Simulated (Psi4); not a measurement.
# MP2/def2-SVPD run of GeH2Cl2 (dichlorogermane), part 2 of 2

Psi4 1.11. The steps go on from the part before.

**3. The doublet anion**

Contents of calc.py:

```python
import psi4

psi4.set_memory('1600 MB')
psi4.set_num_threads(1)
psi4.core.set_output_file('run.log', False)

geom = psi4.geometry("""
-1 2
Cl    -3.34764983    -0.29800981     1.84664037
Ge     0.05177850     0.15174501    -0.29555317
Cl     2.98463344    -1.94679585     1.53256789
H     -0.37586653    -0.99210622    -2.91282385
H      0.78159073     2.94589406    -0.24925488
units au
symmetry c1
no_reorient
no_com
""")

options = {'basis': 'def2-SVPD', 'reference': 'uhf', 'puream': True, 'e_convergence': 1e-09, 'd_convergence': 1e-08, 'scf_type': 'pk', 'num_frozen_docc': 19, 'mp2_type': 'conv', 'maxiter': 100}
psi4.set_options(options)

e_tot = psi4.energy("mp2", molecule=geom)
print(f'total energy {e_tot:.8f} hartree = {e_tot * 27.211386:.5f} eV')
```

Command:

```sh
$ python calc.py
```

run.log:

```text
=> Loading Basis Set <=

    Name: DEF2-SVPD
    Role: ORBITAL
    Keyword: BASIS

         ---------------------------------------------------------
                                   SCF
                              UHF Reference
                        1 Threads,   1525 MiB Core
         ---------------------------------------------------------

  ==> Geometry <==

    Molecular point group: c1
    Full point group: C1

    Geometry (in Bohr), charge = -1, multiplicity = 2:

       Center              X                  Y                   Z               Mass
    ------------   -----------------  -----------------  -----------------  -----------------
         CL          -3.347649830000    -0.298009810000     1.846640370000    34.968852682000
         GE           0.051778500000     0.151745010000    -0.295553170000    73.921177761000
         CL           2.984633440000    -1.946795850000     1.532567890000    34.968852682000
         H           -0.375866530000    -0.992106220000    -2.912823850000     1.007825032230
         H            0.781590730000     2.945894060000    -0.249254880000     1.007825032230

  Running in c1 symmetry.

  Rotational constants: A =      0.18966  B =      0.07894  C =      0.05702 [cm^-1]
  Rotational constants: A =   5685.74825  B =   2366.56940  C =   1709.45503 [MHz]
  Nuclear repulsion =  347.600220432871026

  Charge       = -1
  Multiplicity = 2
  Electrons    = 69
  Nalpha       = 35
  Nbeta        = 34

  ==> Algorithm <==

  SCF Algorithm Type is PK.
  DIIS enabled.
  MOM disabled.
  Fractional occupation disabled.
  Guess Type is SAD.
  Energy threshold   = 1.00e-09
  Density threshold  = 1.00e-08
  Integral threshold = 1.00e-12

  ==> Primary Basis <==

  Basis Set: DEF2-SVPD
    Blend: DEF2-SVPD
    Number of shells: 44
    Number of basis functions: 108
    Number of Cartesian functions: 116
    Spherical Harmonics?: true
    Max angular momentum: 2

  ==> Integral Setup <==

  Using in-core PK algorithm.
   Calculation information:
      Number of atoms:                   5
      Number of AO shells:              44
      Number of primitives:             86
      Number of atomic orbitals:       116
      Number of basis functions:       108

      Integral cutoff                 1.00e-12
      Number of threads:                 1

  Performing in-core PK
  Using 34650882 doubles for integral storage.
  We computed 451677 shell quartets total.
  Whereas there are 490545 unique shell quartets.

  ==> DiskJK: Disk-Based J/K Matrices <==

    J tasked:                  Yes
    K tasked:                  Yes
    wK tasked:                  No
    Memory [MiB]:             1144
    Schwarz Cutoff:          1E-12

  Minimum eigenvalue in the overlap matrix is 8.0688080715E-04.
  Reciprocal condition number of the overlap matrix is 1.2004980632E-04.
    Using symmetric orthogonalization.

  ==> Pre-Iterations <==

  SCF Guess: Superposition of Atomic Densities via on-the-fly atomic UHF (no occupation information).

   -------------------------
    Irrep   Nso     Nmo
   -------------------------
     A        108     108
   -------------------------
    Total     108     108
   -------------------------

  ==> Iterations <==

                        Total Energy        Delta E     RMS |[F,P]|

   @UHF iter SAD: -2991.04285308781846   -2.99104e+03   0.00000e+00
   @UHF iter   1: -2993.83415081913427   -2.79130e+00   1.99637e-02 ADIIS/DIIS
   @UHF iter   2: -2994.37881723152896   -5.44666e-01   1.73724e-02 ADIIS/DIIS
   @UHF iter   3: -2995.00824124314795   -6.29424e-01   7.29894e-04 ADIIS/DIIS
   @UHF iter   4: -2995.01254892683801   -4.30768e-03   1.61596e-04 ADIIS/DIIS
   @UHF iter   5: -2995.01349865573775   -9.49729e-04   8.72828e-05 DIIS
   @UHF iter   6: -2995.01407770558126   -5.79050e-04   7.30665e-05 DIIS
   @UHF iter   7: -2995.01468940450604   -6.11699e-04   5.85729e-05 DIIS
   @UHF iter   8: -2995.01563633796741   -9.46933e-04   4.12391e-05 DIIS
   @UHF iter   9: -2995.01611345194351   -4.77114e-04   2.49337e-05 DIIS
   @UHF iter  10: -2995.01629442588865   -1.80974e-04   1.55652e-05 DIIS
   @UHF iter  11: -2995.01637049202236   -7.60661e-05   1.03465e-05 DIIS
   @UHF iter  12: -2995.01637335468558   -2.86266e-06   1.01718e-05 DIIS
   @UHF iter  13: -2995.01638769676538   -1.43421e-05   3.20869e-06 DIIS
   @UHF iter  14: -2995.01638965997017   -1.96320e-06   1.93428e-06 DIIS
   @UHF iter  15: -2995.01638983679095   -1.76821e-07   5.29886e-07 DIIS
   @UHF iter  16: -2995.01638985766022   -2.08693e-08   2.69202e-07 DIIS
   @UHF iter  17: -2995.01638986048647   -2.82625e-09   8.56907e-08 DIIS
   @UHF iter  18: -2995.01638986064609   -1.59616e-10   4.47974e-08 DIIS
   @UHF iter  19: -2995.01638986071384   -6.77574e-11   8.30744e-09 DIIS
  Energy and wave function converged.

  ==> Post-Iterations <==

   @Spin Contamination Metric:   2.623801664E-03
   @S^2 Expected:                7.500000000E-01
   @S^2 Observed:                7.526238017E-01
   @S   Expected:                5.000000000E-01
   @S   Observed:                5.000000000E-01

    Orbital Energies [Eh]
    ---------------------

    Alpha Occupied:

       1A   -405.094408     2A   -104.649031     3A   -104.649025
       4A    -52.020246     5A    -46.121175     6A    -46.120600
       7A    -46.118964     8A    -10.410766     9A    -10.410763
      10A     -7.886219    11A     -7.886211    12A     -7.882841
      13A     -7.882833    14A     -7.882804    15A     -7.882798
      16A     -7.080140    17A     -5.057894    18A     -5.055697
      19A     -5.051982    20A     -1.534503    21A     -1.532715
      22A     -1.526187    23A     -1.525180    24A     -1.524024
      25A     -0.958773    26A     -0.932862    27A     -0.579746
      28A     -0.390768    29A     -0.388698    30A     -0.384806
      31A     -0.324194    32A     -0.318161    33A     -0.311537
      34A     -0.288956    35A      0.053012

    Alpha Virtual:

      36A      0.198822    37A      0.221647    38A      0.242994
      39A      0.247429    40A      0.250629    41A      0.258154
      42A      0.270699    43A      0.296000    44A      0.301481
      45A      0.319053    46A      0.345892    47A      0.365094
      48A      0.384025    49A      0.399614    50A      0.410135
      51A      0.423296    52A      0.435652    53A      0.438562
      54A      0.504210    55A      0.507648    56A      0.524185
      57A      0.528013    58A      0.541725    59A      0.546204
      60A      0.553962    61A      0.558215    62A      0.564703
      63A      0.621964    64A      0.628787    65A      0.630710
      66A      0.635932    67A      0.636722    68A      0.673011
      69A      0.750234    70A      0.862741    71A      0.891475
      72A      0.908365    73A      0.939389    74A      0.940306
      75A      0.994348    76A      1.012882    77A      1.035636
      78A      1.198464    79A      1.211343    80A      1.325084
      81A      1.349277    82A      1.386858    83A      1.388417
      84A      1.389624    85A      1.391145    86A      1.392450
      87A      1.425386    88A      1.441251    89A      1.448146
      90A      1.511932    91A      1.532317    92A      1.573748
      93A      1.575313    94A      1.596015    95A      1.612661
      96A      1.879101    97A      1.935313    98A      2.078524
      99A      2.145626   100A      2.202030   101A      2.233595
     102A      2.398311   103A      2.487340   104A      3.082796
     105A      3.087491   106A      3.106268   107A      3.192553
     108A      3.239595

    Beta Occupied:

       1A   -405.092960     2A   -104.648376     3A   -104.648369
       4A    -52.018481     5A    -46.120673     6A    -46.120102
       7A    -46.118542     8A    -10.410019     9A    -10.410014
      10A     -7.883908    11A     -7.883903    12A     -7.882418
      13A     -7.882413    14A     -7.882382    15A     -7.882372
      16A     -7.075548    17A     -5.056605    18A     -5.054525
      19A     -5.049527    20A     -1.533703    21A     -1.531778
      22A     -1.525226    23A     -1.523844    24A     -1.522417
      25A     -0.952812    26A     -0.927616    27A     -0.564377
      28A     -0.385874    29A     -0.381938    30A     -0.378349
      31A     -0.322603    32A     -0.315935    33A     -0.307181
      34A     -0.288005

    Beta Virtual:

      35A      0.200435    36A      0.223649    37A      0.236152
      38A      0.251951    39A      0.258885    40A      0.270878
      41A      0.271303    42A      0.272422    43A      0.305848
      44A      0.318968    45A      0.331569    46A      0.372315
      47A      0.374052    48A      0.388474    49A      0.407025
      50A      0.417712    51A      0.443387    52A      0.444475
      53A      0.451711    54A      0.510232    55A      0.518002
      56A      0.531870    57A      0.537036    58A      0.542977
      59A      0.551301    60A      0.556822    61A      0.562733
      62A      0.567859    63A      0.629646    64A      0.635591
      65A      0.636181    66A      0.639699    67A      0.642671
      68A      0.685288    69A      0.760567    70A      0.873145
      71A      0.902186    72A      0.916354    73A      0.944614
      74A      0.944979    75A      1.000324    76A      1.017531
      77A      1.043326    78A      1.201175    79A      1.214154
      80A      1.326488    81A      1.350593    82A      1.388670
      83A      1.390104    84A      1.390818    85A      1.392118
      86A      1.394088    87A      1.429056    88A      1.445734
      89A      1.450272    90A      1.514956    91A      1.535411
      92A      1.576711    93A      1.577945    94A      1.597508
      95A      1.614351    96A      1.883533    97A      1.940582
      98A      2.078725    99A      2.145103   100A      2.201421
     101A      2.232923   102A      2.400445   103A      2.489420
     104A      3.087010   105A      3.092238   106A      3.110130
     107A      3.197379   108A      3.243307

    Final Occupation by Irrep:
              A
    DOCC [    34 ]
    SOCC [     1 ]
    NA   [    35 ]
    NB   [    34 ]

  @UHF Final Energy: -2995.01638986071384

   => Energetics <=

    Nuclear Repulsion Energy =            347.6002204328710263
    One-Electron Energy =               -4870.0379410740933963
    Two-Electron Energy =                1527.4213307805089244
    Total Energy =                      -2995.0163898607138435

  UHF NO Occupations:
  HONO-2 :   33  A 1.9997520
  HONO-1 :   34  A 1.9992745
  HONO-0 :   35  A 1.0000000
  LUNO+0 :   36  A 0.0007255
  LUNO+1 :   37  A 0.0002480
  LUNO+2 :   38  A 0.0001700
  LUNO+3 :   39  A 0.0001118

Computation Completed

Properties will be evaluated at   0.000000,   0.000000,   0.000000 [a0]

Properties computed using the SCF density matrix

 Multipole Moments:

 ------------------------------------------------------------------------------------
     Multipole            Electronic (a.u.)      Nuclear  (a.u.)        Total (a.u.)
 ------------------------------------------------------------------------------------

 L = 1.  Multiply by 2.5417464519 to convert [e a0] to [Debye]
 Dipole X            :          3.9474423           -4.1086424           -0.1612001
 Dipole Y            :         30.6025586          -31.3520681           -0.7495094
 Dipole Z            :        -43.5999456           44.8267602            1.2268146
 Magnitude           :                                                    1.4466596

 ------------------------------------------------------------------------------------

	total time  =          3 seconds =       0.05 minutes
 MINTS: Wrapper to libmints.

   Calculation information:
      Number of threads:                 1
      Number of atoms:                   5
      Number of AO shells:              44
      Number of SO shells:              44
      Number of primitives:             86
      Number of atomic orbitals:       116
      Number of basis functions:       108

      Number of irreps:                  1
      Integral cutoff                 1.00e-12
      Number of functions per irrep: [ 108 ]

 OEINTS: Overlap, kinetic, potential, dipole, and quadrupole integrals
         stored in file 35.

      Computing two-electron integrals...done
      Computed 15885494 non-zero two-electron integrals.
        Stored in file 33.

  Module OCC Options:
  ----------------------------------------------------------------------------
  ACTIVE                        => (empty)
  BASIS_RELATIVISTIC            => (empty)
  BENCH                         => (empty)
  CACHELEVEL                    => (empty)
  CCL_ENERGY                    => (empty)
  CC_MAXITER                    => (empty)
  CC_TYPE                       => (empty)
  CEPA_OS_SCALE                 => (empty)
  CEPA_SOS_SCALE                => (empty)
  CEPA_SS_SCALE                 => (empty)
  CEPA_TYPE                     => (empty)
  CI_TYPE                       => (empty)
  CUBEPROP_BASIS_FUNCTIONS      => (empty)
  CUBEPROP_FILEPATH             => (empty)
  CUBEPROP_ISOCONTOUR_THRESHOLD => (empty)
  CUBEPROP_ORBITALS             => (empty)
  CUBEPROP_TASKS                => (empty)
  CUBIC_BASIS_TOLERANCE         => (empty)
  CUBIC_BLOCK_MAX_POINTS        => (empty)
  CUBIC_GRID_OVERAGE            => (empty)
  CUBIC_GRID_SPACING            => (empty)
  CUTOFF                        => (empty)
  DDX                           => (empty)
  DEBUG                         => (empty)
  DERTYPE                       => (empty)
  DF_BASIS_CC                   => (empty)
  DIE_IF_NOT_CONVERGED          => (empty)
  DIIS_MAX_VECS                 => (empty)
  DIIS_MIN_VECS                 => (empty)
  DKH_ORDER                     => (empty)
  DOCC                          => (empty)
  DO_DIIS                       => (empty)
  DO_LEVEL_SHIFT                => (empty)
  DO_SCS                        => (empty)
  DO_SOS                        => (empty)
  E3_SCALE                      => (empty)
  EA_POLES                      => (empty)
  EKT_EA                        => (empty)
  EKT_IP                        => (empty)
  EP_EA_POLES                   => (empty)
  EP_IP_POLES                   => (empty)
  EP_MAXITER                    => (empty)
  EXTERNAL_POTENTIAL_SYMMETRY   => (empty)
  E_CONVERGENCE                 => 1e-09           !
  FREEZE_CORE                   => (empty)
  FREEZE_CORE_POLICY            => (empty)
  FROZEN_DOCC                   => (empty)
  FROZEN_UOCC                   => (empty)
  INTEGRAL_PACKAGE              => (empty)
  IP_POLES                      => (empty)
  LEVEL_SHIFT                   => (empty)
  LITERAL_CFOUR                 => (empty)
  LS_THC_BASIS_TOLERANCE        => (empty)
  LS_THC_DF                     => (empty)
  LS_THC_PRUNING_SCHEME         => (empty)
  LS_THC_RADIAL_POINTS          => (empty)
  LS_THC_SPHERICAL_POINTS       => (empty)
  LS_THC_S_EPSILON              => (empty)
  LS_THC_WEIGHTS_TOLERANCE      => (empty)
  MAT_NUM_COLUMN_PRINT          => (empty)
  MAX_MOGRAD_CONVERGENCE        => (empty)
  MAX_RADIAL_MOMENT             => (empty)
  MBIS_D_CONVERGENCE            => (empty)
  MBIS_MAXITER                  => (empty)
  MBIS_PRUNING_SCHEME           => (empty)
  MBIS_RADIAL_POINTS            => (empty)
  MBIS_SPHERICAL_POINTS         => (empty)
  MOGRAD_DAMPING                => (empty)
  MOLDEN_WITH_VIRTUAL           => (empty)
  MO_MAXITER                    => (empty)
  MO_READ                       => (empty)
  MO_STEP_MAX                   => (empty)
  MO_WRITE                      => (empty)
  MP2_OS_SCALE                  => (empty)
  MP2_SOS_SCALE                 => (empty)
  MP2_SOS_SCALE2                => (empty)
  MP2_SS_SCALE                  => (empty)
  MP2_TYPE                      => CONV            !
  MP_TYPE                       => (empty)
  NAT_ORBS                      => (empty)
  NUM_FROZEN_DOCC               => 19              !
  NUM_FROZEN_UOCC               => (empty)
  NUM_GPUS                      => (empty)
  OCC_ORBS_PRINT                => (empty)
  OEPROP                        => (empty)
  OPT_METHOD                    => (empty)
  ORBITAL_OPTIMIZER_PACKAGE     => (empty)
  ORB_OPT                       => FALSE           !
  ORB_RESP_SOLVER               => (empty)
  ORTH_TYPE                     => (empty)
  OS_SCALE                      => (empty)
  PARENT_SYMMETRY               => (empty)
  PCG_BETA_TYPE                 => (empty)
  PCG_CONVERGENCE               => (empty)
  PCG_MAXITER                   => (empty)
  PCM                           => (empty)
  PE                            => (empty)
  PRINT                         => (empty)
  PRINT_NOONS                   => (empty)
  PROPERTIES                    => (empty)
  PROPERTIES_ORIGIN             => (empty)
  PUREAM                        => TRUE            !
  QC_MODULE                     => (empty)
  RAS1                          => (empty)
  RAS2                          => (empty)
  RAS3                          => (empty)
  RAS4                          => (empty)
  RELATIVISTIC                  => (empty)
  RELAXED                       => (empty)
  REMP_A                        => (empty)
  RESTRICTED_DOCC               => (empty)
  RESTRICTED_UOCC               => (empty)
  RMS_MOGRAD_CONVERGENCE        => (empty)
  R_CONVERGENCE                 => (empty)
  SCF_TYPE                      => PK              !
  SCREENING                     => (empty)
  SCS_TYPE                      => (empty)
  SOCC                          => (empty)
  SOS_TYPE                      => (empty)
  SPIN_SCALE_TYPE               => NONE            !
  SS_SCALE                      => (empty)
  SYMMETRIZE                    => (empty)
  TPDM_ABCD_TYPE                => (empty)
  WFN                           => (empty)
  WFN_TYPE                      => OMP2            !
  WRITER_FILE_LABEL             => (empty)
  ZORA_BASIS_TOLERANCE          => (empty)
  ZORA_NR_DEBUG                 => (empty)
  ZORA_PRUNING_SCHEME           => (empty)
  ZORA_RADIAL_POINTS            => (empty)
  ZORA_SPHERICAL_POINTS         => (empty)

 ==============================================================================
 ==============================================================================
 ==============================================================================

                             MP2

 ==============================================================================
 ==============================================================================
 ==============================================================================

	MO spaces per irreps...

	IRREP   FC   AOCC  BOCC  AVIR    BVIR  FV
	==========================================
	   A    19    16    15    73     74     0
	==========================================

	Computing MP2 energy using SCF MOs (Canonical MP2)...
	==============================================================================
	Nuclear Repulsion Energy (a.u.)    :   347.60022043287103
	SCF Energy (a.u.)                  : -2995.01638986071384
	REF Energy (a.u.)                  : -2995.01638986071384
	Alpha-Alpha Contribution (a.u.)    :    -0.08224491225513
	Alpha-Beta Contribution (a.u.)     :    -0.38374423665066
	Beta-Beta Contribution (a.u.)      :    -0.07367494092701
	Scaled_SS Correlation Energy (a.u.):    -0.05197328439405
	Scaled_OS Correlation Energy (a.u.):    -0.46049308398079
	SCS-MP2 Total Energy (a.u.)        : -2995.52885622908889
	SOS-MP2 Total Energy (a.u.)        : -2995.47688294469481
	SCSN-MP2 Total Energy (a.u.)       : -2995.29080880231459
	SCS-MP2-VDW Total Energy (a.u.)    : -2995.58554241021784
	SOS-PI-MP2 Total Energy (a.u.)     : -2995.55363179202459
	MP2 Correlation Energy (a.u.)      :    -0.53966408983280
	MP2 Total Energy (a.u.)            : -2995.55605395054681
	==============================================================================

	total time  =          3 seconds =       0.05 minutes
```

The script printed:

```text
total energy -2995.55605395 hartree = -81513.23207 eV
```

It took 8.1 s on 1 thread of Intel Xeon 6975P-C (Granite Rapids), shared host; peak memory 0.76 GiB.

**4. Summary of results**

The summary covers parts 1 to 2.

Level: MP2/def2-SVPD, 19 core orbitals frozen.

```
                                                                 quantity           value
                                            singlet GeH2Cl2: total energy  -2995.59989 Eh
                     singlet GeH2Cl2: HOMO energy (Hartree–Fock orbitals)       -12.33 eV
                     singlet GeH2Cl2: LUMO energy (Hartree–Fock orbitals)         1.83 eV
                   singlet GeH2Cl2: HOMO–LUMO gap (Hartree–Fock orbitals)        14.17 eV
            singlet GeH2Cl2: correlation energy (19 core orbitals frozen)      -522.7 mEh
                                              doublet anion: total energy  -2995.55605 Eh
doublet anion: HOMO energy (Hartree–Fock orbitals) (highest over α and β)         1.44 eV
 doublet anion: LUMO energy (Hartree–Fock orbitals) (lowest over α and β)         5.41 eV
              doublet anion: correlation energy (19 core orbitals frozen)      -539.7 mEh
                         doublet anion: ⟨S²⟩ of the reference determinant           0.753
                        vertical electron affinity (to the doublet anion)       -1.193 eV
```

The anion lies 1.19 eV (28 kcal/mol) above the neutral: the electron isn't bound at this level, and such a value depends on the basis. The HOMO (doublet anion) lies at positive energy, 1.44 eV: the electron is unbound at this level or held by a compact basis; values depend on the basis.
